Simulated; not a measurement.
# BP: the cost of one run

Program: an electronic-structure code. Level of theory: DFT PBE+D3(BJ), scalar-relativistic, plane waves, PAW. These are calculated values, not measurements.

1 further run of the same task is left out (it didn't finish).

## Step 1: The system as given

Symmetry: P-6m2, No. 187, hexagonal system. Conventional cell: a = 3.206 Å, b = 3.206 Å, c = 28.000 Å, α = 90.00°, β = 90.00°, γ = 120.00°. B (site symmetry -6m2) is surrounded by 3 P at 1.85 Å. P (site symmetry -6m2) has 3 B at 1.85 Å as nearest neighbours.

Coordinates:

```
CELL_PARAMETERS angstrom
3.20582 0.00000 0.00000
-1.60291 2.77632 0.00000
0.00000 0.00000 28.00000
ATOMIC_POSITIONS crystal
B 0.33333 0.66667 0.50000
P 0.66667 0.33333 0.50000
```

This is the layer as relaxed in an earlier run (-911.9402 eV a cell), gap on the mesh 0.89 eV, ionisation potential 5.11 eV, electron affinity 4.22 eV.

## Step 2: Field of +0.10 V/Å along the normal

The sheet is isolated along c: the input cuts the Coulomb interaction between periodic copies.

input.yaml reads:

```yaml
crystal:
  lattice:
    - [3.2058199724, 0.0, 0.0]
    - [-1.6029099862, 2.776321536, 0.0]
    - [0.0, 0.0, 28.0]
  atoms:
    - { symbol: B, position: [0.3333333333, 0.6666666667, 0.5] }
    - { symbol: P, position: [0.6666666667, 0.3333333333, 0.5] }
  periodic: [true, true, false]
basis:
  ecutwfc: 420
kpoints:
  mp_grid: { grid: [12, 12, 1] }
  band_path:
    path:
      - [0, 0, 0]
      - [0.5, 0, 0]
      - [0.3333333333333, 0.3333333333333, 0]
      - [0, 0, 0]
    npoints: 8
hamiltonian:
  xc: pbe
  dispersion: d3bj
scf:
  occupations: { method: gaussian, width: 0.02 }
output:
  forces: true
  stress: true
  eigenvalues: true
  write_density: true
  write_potential: true
  elf: true
  volumetric_format: npy
efield:
  axis: 3
  amplitude: 0.1
```

Launch:

```sh
$ dft run input.yaml --threads 1 --pin off --max-ram 2560MiB --backend cpu --events-out ev --progress --plain --runs-dir out
```

Q: Estimate wall time and peak memory on 1 thread of Intel Xeon Platinum 8488C (Sapphire Rapids), shared host.

About 6.6 s, with a peak of 0.43 GiB.
